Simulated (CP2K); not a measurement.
# C2H5AlF (SMILES [CH2][Al]([CH3])[F]) at UBLYP-D3(BJ)/DZVP-MOLOPT-SR-GTH (core potential)

Aim: the energy change on altering one bond length of C2H5AlF at UBLYP-D3(BJ)/DZVP-MOLOPT-SR-GTH (core potential), from 2 runs. 

The results are computed with CP2K 2026.2.

3 further runs of the same task are left out: 1 that didn't finish, 2 set aside as unsound or not needed.

**1. The structure to begin with**

C2H5AlF has 9 atoms, charge 0, and is taken as a doublet. As SMILES, `[CH2][Al]([CH3])[F]`. Geometry: relaxed at PBE0-D4/def2-TZVP. This is one conformer, not always the lowest.

Bond lengths: C1–Al2 1.918 Å, Al2–C3 1.939 Å, Al2–F4 1.657 Å, C1–H5 1.088 Å, C1–H6 1.089 Å, C3–H7 1.094 Å, C3–H8 1.094 Å, C3–H9 1.093 Å. Some angles: C1–Al2–C3 125.9°, C1–Al2–F4 116.2°, C3–Al2–F4 117.9°, Al2–C1–H5 124.0°, Al2–C1–H6 123.9°, Al2–C3–H7 111.0°, Al2–C3–H8 110.9°, Al2–C3–H9 112.4°, H5–C1–H6 112.2°, H7–C3–H8 106.5°.

**2. The energy at UBLYP-D3(BJ)/DZVP-MOLOPT-SR-GTH (core potential)**

The input, molecule.xyz:

```xyz
9

C     -0.686400     1.587500    -0.820000
Al    -0.112800    -0.228700    -0.596500
C      0.607100    -1.002300     1.029300
F     -0.253200    -1.209400    -1.924700
H     -1.086800     1.989200    -1.748800
H     -0.649000     2.336800    -0.031000
H     -0.009300    -1.839800     1.370600
H      1.611200    -1.403400     0.860100
H      0.667900    -0.276300     1.843700
```

The input, gas.inp:

```
&FORCE_EVAL
    METHOD QUICKSTEP
    &DFT
        BASIS_SET_FILE_NAME BASIS_MOLOPT
        POTENTIAL_FILE_NAME GTH_POTENTIALS
        CHARGE 0
        MULTIPLICITY 2
        UKS T
        &QS
            METHOD GPW
            EPS_DEFAULT 1.0E-10
        &END QS
        &MGRID
            CUTOFF 400
            REL_CUTOFF 50
            NGRIDS 4
        &END MGRID
        ! isolated system
        &POISSON
            PERIODIC NONE
            POISSON_SOLVER MULTIPOLE
        &END POISSON
        ! SCF settings
        &SCF
            SCF_GUESS ATOMIC
            EPS_SCF 1.0E-05
            MAX_SCF 40
            &OT ON
                MINIMIZER DIIS
                PRECONDITIONER FULL_ALL
            &END OT
            &OUTER_SCF
                EPS_SCF 1.0E-05
                MAX_SCF 2
            &END OUTER_SCF
        &END SCF
        ! functional
        &XC
            &XC_FUNCTIONAL BLYP
            &END XC_FUNCTIONAL
            &VDW_POTENTIAL
                POTENTIAL_TYPE PAIR_POTENTIAL
                &PAIR_POTENTIAL
                    TYPE DFTD3(BJ)
                    PARAMETER_FILE_NAME dftd3.dat
                    REFERENCE_FUNCTIONAL BLYP
                    R_CUTOFF 15
                &END PAIR_POTENTIAL
            &END VDW_POTENTIAL
        &END XC
        ! extra output
        &PRINT
            &MOMENTS
                PERIODIC F
                REFERENCE COM
                MAX_MOMENT 1
            &END MOMENTS
            &MO_CUBES
                NLUMO 2
                NHOMO -1
                WRITE_CUBE F
            &END MO_CUBES
            &HIRSHFELD OFF
            &END HIRSHFELD
        &END PRINT
    &END DFT
    ! structure
    &SUBSYS
        &CELL
            ABC [angstrom] 9.7 11.2 10.8
            PERIODIC NONE
        &END CELL
        &TOPOLOGY
            COORD_FILE_NAME molecule.xyz
            COORD_FILE_FORMAT XYZ
            &CENTER_COORDINATES
            &END CENTER_COORDINATES
        &END TOPOLOGY
        &KIND C
            BASIS_SET DZVP-MOLOPT-SR-GTH-q4
            POTENTIAL GTH-BLYP-q4
        &END KIND
        &KIND Al
            BASIS_SET DZVP-MOLOPT-SR-GTH-q3
            POTENTIAL GTH-BLYP-q3
        &END KIND
        &KIND F
            BASIS_SET DZVP-MOLOPT-SR-GTH-q7
            POTENTIAL GTH-BLYP-q7
        &END KIND
        &KIND H
            BASIS_SET DZVP-MOLOPT-SR-GTH-q1
            POTENTIAL GTH-BLYP-q1
        &END KIND
    &END SUBSYS
&END FORCE_EVAL
&GLOBAL
    PROJECT gas
    RUN_TYPE ENERGY
    PRINT_LEVEL MEDIUM
&END GLOBAL
```

On the command line:

```console
$ OMP_NUM_THREADS=1 cp2k.psmp -i gas.inp > gas.out 2>&1
```

What it wrote:

```text
CP2K| version string:                                       CP2K version 2026.2
[...]
 GLOBAL| Method name                                                        CP2K
[...]
 GLOBAL| Run type                                                         ENERGY
[...]
 DFT| Spin unrestricted (spin-polarized) Kohn-Sham calculation               UKS
 DFT| Multiplicity                                                             2
[...]
 DFT| Charge                                                                   0
[...]
 FUNCTIONAL| BECKE88:
 FUNCTIONAL| LYP:
[...]
 QS| Method:                                                                 GPW
[...]
 QS| Density cutoff [a.u.]:                                                200.0
[...]
 QS| Relative density cutoff [a.u.]:                                        25.0
[...]
                             - Atoms:                                          9
[...]
                             - Spherical basis functions:                     77
[...]
 Number of electrons:                                                         12
[...]
     1 OT DIIS     0.15E+00    2.7     0.12935624       -37.8369585916 -3.78E+01
[...]
    26 OT DIIS     0.15E+00    3.1     0.00000932       -40.6078271481 -1.02E-07
  *** SCF run converged in    26 steps ***
[...]
  Overlap energy of the core charge distribution:               0.00000146341379
  Self energy of the core charge distribution:               -104.03632860925427
  Core Hamiltonian energy:                                     30.30022200323776
  Hartree energy:                                              43.82673991363274
  Exchange-correlation energy:                                -10.68767720612605
  Dispersion energy:                                           -0.01078471296172
  Total energy:                                               -40.60782714805773
[...]
                     Mulliken Population Analysis
 #  Atom  Element  Kind  Atomic population (alpha,beta) Net charge  Spin moment
       1     C        1         2.555960     1.642366    -0.198326     0.913594
       2     Al       2         1.150924     1.060735     0.788341     0.090189
       3     C        1         2.194202     2.199339    -0.393542    -0.005137
       4     F        3         3.726754     3.721201    -0.447955     0.005553
       5     H        4         0.476254     0.479746     0.044000    -0.003492
       6     H        4         0.477935     0.480590     0.041475    -0.002655
       7     H        4         0.472460     0.471564     0.055976     0.000896
       8     H        4         0.472473     0.471614     0.055912     0.000859
       9     H        4         0.473037     0.472844     0.054119     0.000192
 # Total charge and spin       12.000000    11.000000    -0.000000     1.000000
[...]
  Dipole moment [Debye]
    X=  0.1068383E+00 Y=  0.1315327E+01 Z=  0.1488335E+01  Total=      1.9891311
[...]
 WARNING : did not converge in ot_eigensolver
 number of iterations          299  exceeded maximum
 current gradient / target gradient   1.5707159641939127E-005  /    1.0000000000000001E-005
[...]
 HOMO - LUMO gap [eV] :    3.141670
 ENERGY| Total FORCE_EVAL ( QS ) energy [hartree]            -40.607827148057730
[...]
```

Run time: 80 s. Hardware: 1 thread of Arm Neoverse V1, shared host; peak memory 1.1 GiB.

**3. The distorted shape**

The input, mol.inp:

```
&GLOBAL
    PROJECT mol
    RUN_TYPE ENERGY
    PRINT_LEVEL MEDIUM
&END GLOBAL

&FORCE_EVAL
    METHOD QS
    &DFT
        BASIS_SET_FILE_NAME BASIS_MOLOPT
        POTENTIAL_FILE_NAME GTH_POTENTIALS
        CHARGE 0
        MULTIPLICITY 2
        UKS T
        &QS
            METHOD GPW
            EPS_DEFAULT 1.0E-10
        &END QS
        &MGRID
            CUTOFF 400
            REL_CUTOFF 50
            NGRIDS 4
        &END MGRID
        &POISSON
            PERIODIC NONE
            POISSON_SOLVER MULTIPOLE
        &END POISSON
        &SCF
            SCF_GUESS ATOMIC
            EPS_SCF 1.0E-05
            MAX_SCF 40
            &OT ON
                MINIMIZER DIIS
                PRECONDITIONER FULL_ALL
            &END OT
            &OUTER_SCF
                EPS_SCF 1.0E-05
                MAX_SCF 2
            &END OUTER_SCF
        &END SCF
        &XC
            &XC_FUNCTIONAL BLYP
            &END XC_FUNCTIONAL
            &VDW_POTENTIAL
                POTENTIAL_TYPE PAIR_POTENTIAL
                &PAIR_POTENTIAL
                    TYPE DFTD3(BJ)
                    PARAMETER_FILE_NAME dftd3.dat
                    REFERENCE_FUNCTIONAL BLYP
                    R_CUTOFF 15
                &END PAIR_POTENTIAL
            &END VDW_POTENTIAL
        &END XC
        &PRINT
            &MOMENTS
                PERIODIC F
                REFERENCE COM
                MAX_MOMENT 1
            &END MOMENTS
            &MO_CUBES
                NLUMO 2
                NHOMO -1
                WRITE_CUBE F
            &END MO_CUBES
            &HIRSHFELD OFF
            &END HIRSHFELD
        &END PRINT
    &END DFT
    &SUBSYS
        &CELL
            ABC [angstrom] 9.7 11.2 11
            PERIODIC NONE
        &END CELL
        &COORD
            C     -0.665343     1.734585    -0.620796
            Al    -0.091743    -0.081615    -0.397296
            C      0.628157    -0.855215     1.228504
            F     -0.253200    -1.209400    -1.924700
            H     -1.065743     2.136285    -1.549596
            H     -0.627943     2.483885     0.168204
            H      0.011757    -1.692715     1.569804
            H      1.632257    -1.256315     1.059304
            H      0.688957    -0.129215     2.042904
        &END COORD
        &TOPOLOGY
            &CENTER_COORDINATES
            &END CENTER_COORDINATES
        &END TOPOLOGY
        &KIND C
            BASIS_SET DZVP-MOLOPT-SR-GTH-q4
            POTENTIAL GTH-BLYP-q4
        &END KIND
        &KIND Al
            BASIS_SET DZVP-MOLOPT-SR-GTH-q3
            POTENTIAL GTH-BLYP-q3
        &END KIND
        &KIND F
            BASIS_SET DZVP-MOLOPT-SR-GTH-q7
            POTENTIAL GTH-BLYP-q7
        &END KIND
        &KIND H
            BASIS_SET DZVP-MOLOPT-SR-GTH-q1
            POTENTIAL GTH-BLYP-q1
        &END KIND
    &END SUBSYS
&END FORCE_EVAL
```

On the command line:

```console
$ OMP_NUM_THREADS=1 cp2k.psmp -i mol.inp > mol.out 2>&1
```

What it wrote, shortened:

```text
CP2K| version string:                                       CP2K version 2026.2
[...]
 GLOBAL| Method name                                                        CP2K
[...]
 GLOBAL| Run type                                                         ENERGY
[...]
 DFT| Spin unrestricted (spin-polarized) Kohn-Sham calculation               UKS
 DFT| Multiplicity                                                             2
[...]
 DFT| Charge                                                                   0
[...]
 FUNCTIONAL| BECKE88:
 FUNCTIONAL| LYP:
[...]
 QS| Method:                                                                 GPW
[...]
 QS| Density cutoff [a.u.]:                                                200.0
[...]
 QS| Relative density cutoff [a.u.]:                                        25.0
[...]
                             - Atoms:                                          9
[...]
                             - Spherical basis functions:                     77
[...]
 Number of electrons:                                                         12
[...]
     1 OT DIIS     0.15E+00    2.7     0.13729330       -37.7449170429 -3.77E+01
[...]
    30 OT DIIS     0.15E+00    2.6     0.00000847       -40.5910441602 -8.51E-08
  *** SCF run converged in    30 steps ***
[...]
  Overlap energy of the core charge distribution:               0.00000146121525
  Self energy of the core charge distribution:               -104.03632860925427
  Core Hamiltonian energy:                                     30.05280160765871
  Hartree energy:                                              44.03091753310019
  Exchange-correlation energy:                                -10.62783560001942
  Dispersion energy:                                           -0.01060055287540
  Total energy:                                               -40.59104416017495
[...]
                     Mulliken Population Analysis
 #  Atom  Element  Kind  Atomic population (alpha,beta) Net charge  Spin moment
       1     C        1         2.549759     1.638726    -0.188485     0.911033
       2     Al       2         1.121887     1.028100     0.850012     0.093787
       3     C        1         2.189758     2.195283    -0.385041    -0.005525
[...]
  Dipole moment [Debye]
    X=  0.2120656E+00 Y=  0.2002861E+01 Z=  0.2427807E+01  Total=      3.1544683
[...]
 HOMO - LUMO gap [eV] :    3.126252
 ENERGY| Total FORCE_EVAL ( QS ) energy [hartree]            -40.591044160174953
[...]
```

Run time: 93 s. Hardware: 1 thread of Arm Neoverse V1, shared host; peak memory 1.2 GiB.

**4. Outcome**

At UBLYP-D3(BJ)/DZVP-MOLOPT-SR-GTH (core potential):

| quantity | value |
| --- | --- |
| first shape: total energy | -40.60783 Eh |
| first shape: dipole moment | 1.99 D |
| first shape: HOMO energy (highest over α and β) | -5.65 eV |
| first shape: LUMO energy (lowest over α and β) | -3.55 eV |
| first shape: dispersion energy | -28.32 kJ/mol |
| first shape: ⟨S²⟩ | 0.753 |
| distorted shape: total energy | -40.59104 Eh |
| distorted shape: dipole moment | 3.15 D |
| distorted shape: HOMO energy (highest over α and β) | -5.90 eV |
| distorted shape: LUMO energy (lowest over α and β) | -3.82 eV |
| distorted shape: dispersion energy | -27.83 kJ/mol |
| distorted shape: ⟨S²⟩ | 0.753 |
| energy change with the Al2–F4 bond stretched from 1.657 to 1.906 Å | 0.457 eV |

In words: With the Al2–F4 bond stretched from 1.657 to 1.906 Å the energy rises by 0.46 eV (44.1 kJ/mol). The first shape isn't relaxed at this level, so the change isn't measured from a minimum.
